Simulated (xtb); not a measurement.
# C3H15InSi3 (In(CH2SiH3)3) at GFN1-xTB

Wanted: a structure relaxation of C3H15InSi3 (In(CH2SiH3)3). 

The results are computed with xtb 6.7.1 later snapshot.

3 further runs of the same task are left out: 3 set aside as unsound or not needed.

## 1. Starting point

C3H15InSi3 has 22 atoms, charge 0, and is taken as a singlet. SMILES: `[SiH3][CH2][In]([CH2][SiH3])[CH2][SiH3]`. All atoms were displaced at random from a relaxed shape. The run starts from this shape.

Some bond lengths: In1–C2 2.228 Å, C2–Si3 1.860 Å, In1–C9 2.225 Å, C9–Si10 1.740 Å, In1–C16 2.207 Å, C16–Si17 2.038 Å, C2–H4 1.113 Å, C2–H5 1.159 Å, Si3–H6 1.607 Å, Si3–H7 1.428 Å, Si3–H8 1.399 Å, C9–H11 1.174 Å, C9–H12 1.154 Å, Si10–H13 1.511 Å, Si10–H14 1.459 Å, Si10–H15 1.602 Å. Some angles: In1–C2–Si3 110.4°, C2–In1–C9 118.3°, C2–In1–C16 118.9°, C9–In1–C16 122.6°, In1–C9–Si10 114.2°, In1–C16–Si17 110.4°, In1–C2–H4 113.2°, In1–C2–H5 106.7°, Si3–C2–H4 108.9°, Si3–C2–H5 111.3°.

## 2. A structure relaxation at GFN1-xTB

The input, start.xyz:

```xyz
22

In     0.01476000    -0.13686000     0.31710000
C      2.24062000    -0.07026000     0.38165000
Si     2.92291000     0.45024000    -1.26836000
H      2.63683000     0.61183000     1.16710000
H      2.59741000    -1.13508000     0.66722000
H      2.35232000    -0.49368000    -2.43749000
H      2.50129000     1.78082000    -1.56820000
H      4.32074000     0.40632000    -1.25359000
C     -1.09975000     1.78852000     0.32864000
Si    -1.45203000     2.40084000     1.91903000
H     -0.46227000     2.51225000    -0.34100000
H     -1.99256000     1.60507000    -0.37848000
H     -2.32509000     1.43336000     2.68463000
H     -0.25713000     2.74134000     2.68334000
H     -2.23749000     3.79624000     1.88137000
C     -0.99626000    -2.09678000     0.40136000
Si    -1.59176000    -2.66956000    -1.46200000
H     -0.51772000    -2.86298000     0.88772000
H     -2.01437000    -1.86736000     0.85644000
H     -2.30702000    -1.65709000    -2.05361000
H     -0.22090000    -2.78861000    -2.17674000
H     -2.29938000    -3.91319000    -1.33503000
```

Launch:

```console
$ xtb start.xyz --gfn 1 -o lax > start.out
```

Output:

```text
* xtb version 6.7.1
[...]
          :  # basis functions                  82          :
[...]
          :  # electrons                        42          :
[...]
          :  Hamiltonian                  GFN1-xTB          :
[...]
          :  net charge                          0          :
          :  unpaired electrons                  0          :
[...]
   *** convergence criteria satisfied after 10 iterations ***
[...]
   *** GEOMETRY OPTIMIZATION CONVERGED AFTER 8 ITERATIONS ***
[...]
   *** convergence criteria satisfied after 3 iterations ***
[...]
         ::                     SUMMARY                     ::
         :::::::::::::::::::::::::::::::::::::::::::::::::::::
         :: total energy             -21.490127150873 Eh    ::
         :: gradient norm              0.001377423621 Eh/a0 ::
         :: HOMO-LUMO gap              3.737922044535 eV    ::
         ::.................................................::
         :: SCC energy               -21.710924537745 Eh    ::
         :: -> electrostatic           0.016047076882 Eh    ::
         :: repulsion energy           0.230478335679 Eh    ::
         :: dispersion energy         -0.009680948807 Eh    ::
         :: halogen bond corr.         0.000000000000 Eh    ::
         :: add. restraining           0.000000000000 Eh    ::
         :: total charge              -0.000000000000 e     ::
         :::::::::::::::::::::::::::::::::::::::::::::::::::::
[...]
        21        2.0000           -0.3981304             -10.8337 (HOMO)
        22                         -0.2607643              -7.0958 (LUMO)
[...]
     #   Z sym  total        # sym  WBO       # sym  WBO       # sym  WBO
 ---------------------------------------------------------------------------
     1  49      1.963 --     9      0.494    16      0.493     2      0.491
     2   6      3.945 --     3      1.182     5      0.918     4      0.914
                             1      0.491     9      0.174    16      0.170
     3  14      4.214 --     2      1.182     8      0.936     7      0.931
                             6      0.929
     4   1      0.998 --     2      0.914
     5   1      0.998 --     2      0.918
     6   1      0.988 --     3      0.929
     7   1      0.988 --     3      0.931
     8   1      0.985 --     3      0.936
     9   6      3.946 --    10      1.186    12      0.914    11      0.914
                             1      0.494     2      0.174    16      0.171
    10  14      4.217 --     9      1.186    15      0.937    14      0.931
[...]
          | TOTAL ENERGY              -21.490127150873 Eh   |
          | GRADIENT NORM               0.001377423621 Eh/α |
          | HOMO-LUMO GAP               3.737922044535 eV   |
           -------------------------------------------------
[...]
```

Standard error:

```text
normal termination of xtb
```

It also wrote xtbopt.xyz:

```text
22
 energy: -21.490127150873 gnorm: 0.001377423621 xtb: 6.7.1
In           0.02168428958434       -0.12961477898598        0.34034067243391
C            2.33902468907487       -0.11369696382074        0.37163719865059
Si           2.94696598100632        0.41871340842912       -1.30128649452604
H            2.56551778859759        0.55876478377303        1.20913465912149
H            2.60236753687306       -1.13024352255539        0.69040884771420
H            2.42644197014876       -0.46125978929718       -2.33861215109671
H            2.49451894793240        1.77291466201375       -1.58997237745569
H            4.39721556503093        0.41541578181072       -1.41872392603231
C           -1.14054967068632        1.86482489239366        0.23799834340220
Si          -1.51066583446902        2.48164290283843        1.95157945522850
H           -0.48131811647313        2.49912559336048       -0.36957181824557
H           -2.01086971595243        1.61136014761424       -0.38197703916664
H           -2.30055859372979        1.50077339767756        2.68508690078533
H           -0.27402710071494        2.69996135447844        2.69046149642600
H           -2.25265679710969        3.73328956834133        1.96721331587493
C           -1.14535679822707       -2.13100918700020        0.34666979808236
Si          -1.51347112014296       -2.65870876201341       -1.39684945109424
H           -0.49742641044864       -2.80165166447139        0.92729385717162
H           -2.01609144334225       -1.89893900250332        0.97442689323699
H           -2.30979736621620       -1.64620710784902       -2.07706213329267
H           -0.27684147743692       -2.83884966868008       -2.14593426217900
H           -2.25095632329922       -3.91122604555416       -1.47116178503897
```

It took 0.29 s on 1 thread of Arm Neoverse V1, shared host.

Steps, from the record of the run:

| step | energy from the first frame kept (eV) |
| --- | --- |
| 0 | 0.0000 |
| 1 | -1.1530 |
| 2 | -1.3705 |
| 3 | -1.4003 |
| 4 | -1.4078 |
| 5 | -1.4101 |
| 6 | -1.4109 |
| 7 | -1.4113 |

After the run. Some bond lengths: In1–C2 2.318 Å, C2–Si3 1.858 Å, In1–C9 2.311 Å, C9–Si10 1.858 Å, In1–C16 2.317 Å, C16–Si17 1.858 Å, C2–H4 1.098 Å, C2–H5 1.097 Å, Si3–H6 1.456 Å, Si3–H7 1.457 Å, Si3–H8 1.455 Å, C9–H11 1.098 Å, C9–H12 1.098 Å, Si10–H13 1.457 Å, Si10–H14 1.457 Å, Si10–H15 1.455 Å. Some angles: In1–C2–Si3 108.5°, C2–In1–C9 119.8°, C2–In1–C16 120.6°, C9–In1–C16 119.5°, In1–C9–Si10 110.2°, In1–C16–Si17 110.0°, In1–C2–H4 102.8°, In1–C2–H5 103.7°, Si3–C2–H4 116.4°, Si3–C2–H5 116.6°.

## 3. What came out

Level: GFN1-xTB.

| quantity | value |
| --- | --- |
| total energy at the end | -21.49013 Eh |
| dipole moment | 1.70 D |
| HOMO energy | -10.83 eV |
| LUMO energy | -7.10 eV |
| HOMO–LUMO gap | 3.74 eV |
| dispersion energy | -25.42 kJ/mol |

In words: At the final geometry: Some bond lengths: In1–C2 2.318 Å, C2–Si3 1.858 Å, In1–C9 2.311 Å, C9–Si10 1.858 Å, In1–C16 2.317 Å, C16–Si17 1.858 Å, C2–H4 1.098 Å, C2–H5 1.097 Å, Si3–H6 1.456 Å, Si3–H7 1.457 Å, Si3–H8 1.455 Å, C9–H11 1.098 Å, C9–H12 1.098 Å, Si10–H13 1.457 Å, Si10–H14 1.457 Å, Si10–H15 1.455 Å. Some angles: In1–C2–Si3 108.5°, C2–In1–C9 119.8°, C2–In1–C16 120.6°, C9–In1–C16 119.5°, In1–C9–Si10 110.2°, In1–C16–Si17 110.0°, In1–C2–H4 102.8°, In1–C2–H5 103.7°, Si3–C2–H4 116.4°, Si3–C2–H5 116.6°. The optimisation took 8 steps and changed the energy by -1.411 eV. Mulliken charges run from -0.24 on C16 to +0.51 on In1.
